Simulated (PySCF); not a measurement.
# B3H5O: NMR shifts at several levels of theory, part 2 of 2

PySCF 2.14.0. Atoms count from 0. Earlier steps stand in the parts before.

**10. Shielding tensors: KT3/pcSseg-2**

The job: settings as JSON, then the geometry in Å.

```
{"job": {"kind": "nmr", "xc": "KT3", "basis": "pcSseg-2", "pop": false}, "charge": 0, "multiplicity": 1}
B      2.233096    -0.193517     0.093982
B      0.925346     0.867419     0.140622
O     -0.359292     0.484325     0.145430
B     -1.626135     0.074115     0.161612
H      2.739969    -0.538620    -0.951013
H      2.766740    -0.591239     1.106569
H      1.138939     2.069080     0.171653
H     -2.202058    -0.073957    -0.892639
H     -2.153612    -0.133112     1.230999
```

Method: GIAO KT3/pcSseg-2 NMR shielding, non-relativistic, gas phase.

Output:

```text
coarse grid: 7448 points
cycle   1  E = -155.1433078611  dE =  1.312e-01  |g| = 7.374e-01  |ddm| = 2.452e+00
cycle   2  E = -154.5103397094  dE =  6.330e-01  |g| = 1.846e+00  |ddm| = 1.157e+00
cycle   3  E = -155.2415302074  dE = -7.312e-01  |g| = 1.509e-01  |ddm| = 8.806e-01
cycle   4  E = -155.2472279705  dE = -5.698e-03  |g| = 4.355e-02  |ddm| = 1.882e-01
cycle   5  E = -155.2478756284  dE = -6.477e-04  |g| = 1.193e-02  |ddm| = 6.382e-02
cycle   6  E = -155.2479220573  dE = -4.643e-05  |g| = 3.972e-03  |ddm| = 1.426e-02
cycle   7  E = -155.2479265325  dE = -4.475e-06  |g| = 1.011e-03  |ddm| = 4.997e-03
final grid: 71696 points
cycle   8  E = -155.2682437226  dE = -2.359e-04  |g| = 9.705e-03  |ddm| = 1.894e-01
cycle   9  E = -155.2681778528  dE =  6.587e-05  |g| = 2.126e-02  |ddm| = 1.415e-02
cycle  10  E = -155.2682607608  dE = -8.291e-05  |g| = 1.350e-03  |ddm| = 9.067e-03
cycle  11  E = -155.2682612999  dE = -5.391e-07  |g| = 2.993e-04  |ddm| = 2.104e-03
cycle  12  E = -155.2682613304  dE = -3.053e-08  |g| = 5.851e-05  |ddm| = 4.572e-04
cycle  13  E = -155.2682613314  dE = -9.841e-10  |g| = 1.857e-05  |ddm| = 7.023e-05
converged SCF energy = -155.2682613314

GIAO shielding tensors (ppm)
atom      isotropic    diamagn.    paramagn.     s11        s22        s33       span
  0 B        4.981     193.599    -188.618    -88.869    -33.039    136.852    225.721
  1 B       46.333     194.493    -148.160    -20.008     57.837    101.171    121.178
  2 O       -6.995     396.057    -403.052   -182.026     70.434     90.608    272.635
  3 B       60.631     195.820    -135.189     20.545     59.179    102.169     81.624
  4 H       22.667      29.189      -6.522     12.779     26.156     29.067     16.289
  5 H       22.671      28.990      -6.319     12.786     26.154     29.074     16.289
  6 H       24.897      27.277      -2.379     22.566     25.352     26.773      4.207
  7 H       26.056      29.317      -3.261     25.556     25.997     26.615      1.059
  8 H       26.063      28.836      -2.773     25.545     26.017     26.628      1.084
```

Wall time 19 s (1 thread of Arm Neoverse V1, shared host); peak memory 0.87 GiB.

In short: δ B0 93.7, B1 52.3, B3 38.0, O2 330.8, H4 8.68, H6 6.46 ppm (means over like atoms).

**11. Shielding tensors: B97-D/pcSseg-2**

The job, as its differences from that of step 10:

```diff
@@ -1,2 +1,2 @@
-{"job": {"kind": "nmr", "xc": "KT3", "basis": "pcSseg-2", "pop": false}, "charge": 0, "multiplicity": 1}
+{"job": {"kind": "nmr", "xc": "B97-D", "basis": "pcSseg-2", "pop": false}, "charge": 0, "multiplicity": 1}
 B      2.233096    -0.193517     0.093982
```

Method: GIAO B97-D/pcSseg-2 NMR shielding, non-relativistic, gas phase.

Output:

```text
coarse grid: 7448 points
cycle   1  E = -152.6470347650  dE =  1.086e-01  |g| = 7.341e-01  |ddm| = 1.936e+00
cycle   2  E = -152.0444980571  dE =  6.025e-01  |g| = 1.832e+00  |ddm| = 1.055e+00
cycle   3  E = -152.7398946630  dE = -6.954e-01  |g| = 1.565e-01  |ddm| = 8.159e-01
cycle   4  E = -152.7458936031  dE = -5.999e-03  |g| = 4.027e-02  |ddm| = 1.678e-01
cycle   5  E = -152.7464186980  dE = -5.251e-04  |g| = 1.208e-02  |ddm| = 5.573e-02
cycle   6  E = -152.7464654431  dE = -4.675e-05  |g| = 3.857e-03  |ddm| = 1.386e-02
cycle   7  E = -152.7464695954  dE = -4.152e-06  |g| = 1.064e-03  |ddm| = 4.570e-03
final grid: 71696 points
cycle   8  E = -152.7552324629  dE = -1.479e-04  |g| = 4.178e-03  |ddm| = 5.378e-02
cycle   9  E = -152.7552321604  dE =  3.025e-07  |g| = 4.555e-03  |ddm| = 1.180e-02
cycle  10  E = -152.7552372894  dE = -5.129e-06  |g| = 1.664e-03  |ddm| = 4.815e-03
cycle  11  E = -152.7552377761  dE = -4.867e-07  |g| = 4.371e-04  |ddm| = 1.015e-03
cycle  12  E = -152.7552378161  dE = -3.998e-08  |g| = 8.200e-05  |ddm| = 3.097e-04
cycle  13  E = -152.7552378181  dE = -2.089e-09  |g| = 2.342e-05  |ddm| = 9.862e-05
cycle  14  E = -152.7552378183  dE = -1.675e-10  |g| = 5.975e-06  |ddm| = 2.896e-05
converged SCF energy = -152.7552378183

GIAO shielding tensors (ppm)
atom      isotropic    diamagn.    paramagn.     s11        s22        s33       span
  0 B        1.425     192.983    -191.559    -95.255    -35.733    135.262    230.517
  1 B       42.802     193.731    -150.929    -25.646     54.419     99.633    125.280
  2 O       -8.421     405.768    -414.189   -186.941     69.115     92.563    279.504
  3 B       57.468     194.995    -137.527     16.097     55.373    100.934     84.837
  4 H       22.603      29.264      -6.661     12.462     26.167     29.181     16.719
  5 H       22.607      29.120      -6.513     12.469     26.164     29.188     16.719
  6 H       24.868      27.900      -3.032     22.372     25.359     26.874      4.501
  7 H       26.028      29.662      -3.635     25.643     25.826     26.615      0.972
  8 H       26.035      29.303      -3.268     25.633     25.843     26.629      0.996
```

Run time: 20 s. Hardware: 1 thread of Arm Neoverse V1, shared host; peak memory 0.85 GiB.

Key values: δ B0 94.9, B1 53.6, B3 38.9, O2 333.6, H4 8.79, H6 6.53 ppm (means over like atoms).

**12. Shielding tensors: B3LYP/pcSseg-2**

The job, as its differences from that of step 11:

```diff
@@ -1,2 +1,2 @@
-{"job": {"kind": "nmr", "xc": "B97-D", "basis": "pcSseg-2", "pop": false}, "charge": 0, "multiplicity": 1}
+{"job": {"kind": "nmr", "xc": "B3LYP", "basis": "pcSseg-2", "pop": false}, "charge": 0, "multiplicity": 1}
 B      2.233096    -0.193517     0.093982
```

With the program's defaults for keys left out, this is: GIAO B3LYP/pcSseg-2 NMR shielding, non-relativistic, gas phase.

Output:

```text
coarse grid: 7448 points
cycle   1  E = -152.7909754900  dE =  1.322e-01  |g| = 6.551e-01  |ddm| = 1.895e+00
cycle   2  E = -152.5561672773  dE =  2.348e-01  |g| = 1.287e+00  |ddm| = 8.020e-01
cycle   3  E = -152.8653368774  dE = -3.092e-01  |g| = 8.127e-02  |ddm| = 5.323e-01
cycle   4  E = -152.8667876210  dE = -1.451e-03  |g| = 1.705e-02  |ddm| = 7.363e-02
cycle   5  E = -152.8668856761  dE = -9.806e-05  |g| = 3.578e-03  |ddm| = 2.412e-02
cycle   6  E = -152.8668898670  dE = -4.191e-06  |g| = 8.780e-04  |ddm| = 4.059e-03
final grid: 71696 points
cycle   7  E = -152.8757945893  dE = -7.213e-05  |g| = 2.122e-03  |ddm| = 4.005e-02
cycle   8  E = -152.8757947221  dE = -1.329e-07  |g| = 1.981e-03  |ddm| = 3.915e-03
cycle   9  E = -152.8757957118  dE = -9.896e-07  |g| = 6.806e-04  |ddm| = 1.958e-03
cycle  10  E = -152.8757957770  dE = -6.524e-08  |g| = 2.623e-04  |ddm| = 3.669e-04
cycle  11  E = -152.8757957912  dE = -1.420e-08  |g| = 4.727e-05  |ddm| = 2.028e-04
cycle  12  E = -152.8757957918  dE = -5.727e-10  |g| = 5.923e-06  |ddm| = 5.240e-05
converged SCF energy = -152.8757957918

GIAO shielding tensors (ppm)
atom      isotropic    diamagn.    paramagn.     s11        s22        s33       span
  0 B       -8.288     191.445    -199.733   -112.382    -47.577    135.094    247.476
  1 B       37.795     191.229    -153.434    -37.364     50.720    100.027    137.391
  2 O      -18.209     404.669    -422.878   -210.143     65.276     90.241    300.384
  3 B       53.752     192.857    -139.105      8.016     51.949    101.291     93.275
  4 H       22.417      29.088      -6.671     11.878     26.236     29.139     17.261
  5 H       22.421      28.992      -6.570     11.885     26.234     29.146     17.261
  6 H       24.934      27.990      -3.055     22.377     25.423     27.004      4.627
  7 H       26.016      29.490      -3.474     25.605     25.807     26.637      1.032
  8 H       26.024      29.194      -3.170     25.596     25.827     26.650      1.054
```

It took 14 s on 1 thread of Arm Neoverse V1, shared host; peak memory 0.86 GiB.

Key values: δ B0 104.7, B1 58.6, B3 42.6, O2 344.1, H4 8.97, H6 6.45 ppm (means over like atoms).

**13. Comparing the runs: NMR shifts**

Shifts (ppm), means over like atoms, with basis size and wall time:

```csv
run,H4,H6,H7,B0,B1,B3,O2,functions,time
HF/pcSseg-2,8.29,5.84,5.02,94.7,58.3,42.5,272.4,214,7.2 s
LDA/pcSseg-2,10.09,7.06,5.72,120.6,61.1,45.1,389.3,214,17 s
PBE/pcSseg-2,9.43,6.81,5.56,107.0,56.7,41.3,364.6,214,20 s
BLYP/pcSseg-2,9.08,6.63,5.45,104.7,56.6,40.8,360.6,214,20 s
BP86/pcSseg-2,9.31,6.76,5.53,104.5,56.1,40.7,358.3,214,19 s
OPBE/pcSseg-2,9.22,6.78,5.53,98.0,53.8,39.3,341.3,214,20 s
KT2/pcSseg-2,9.08,6.63,5.41,99.3,53.7,39.2,347.0,214,20 s
KT3/pcSseg-2,8.68,6.46,5.29,93.7,52.3,38.0,330.8,214,19 s
B97-D/pcSseg-2,8.79,6.53,5.36,94.9,53.6,38.9,333.6,214,20 s
B3LYP/pcSseg-2,8.97,6.45,5.37,104.7,58.6,42.6,344.1,214,14 s
```

**14. Results**

This closing draws on all 2 parts.

| quantity | value |
| --- | --- |
| point group | Cs |
| rotational constants (main isotopes) | 30.55, 4.11, 3.87 GHz |
| ¹H shifts against TMS (HF/pcSseg-2, means over atoms taken as alike) | 8.29, 5.84, 5.02 ppm |
| ¹¹B shifts against BF3·OEt2 (HF/pcSseg-2) | 94.7, 58.3, 42.5 ppm |
| ¹⁷O shifts against H2O (HF/pcSseg-2) | 272.4 ppm |
| range of the shift of O2 | 272.4 to 389.3 ppm |

**Reading.** Single values in the summary come from the first run of each kind that ended normally (HF/pcSseg-2), which need not be the best level. Over 5 steps the energy fell by 0.348 eV; of the close pairs, O2–B3 changed most, 1.241 to 1.332 Å. No frequency check was run at this level, so the end point may be a saddle. At HF/pcSseg-2: The widest tensor belongs to O2: span 278 ppm, with a paramagnetic part of -367 ppm. In ppm, O2 moves most: its shift spreads over 116.9 ppm, from 272.4 (HF/pcSseg-2) to 389.3 (LDA/pcSseg-2).
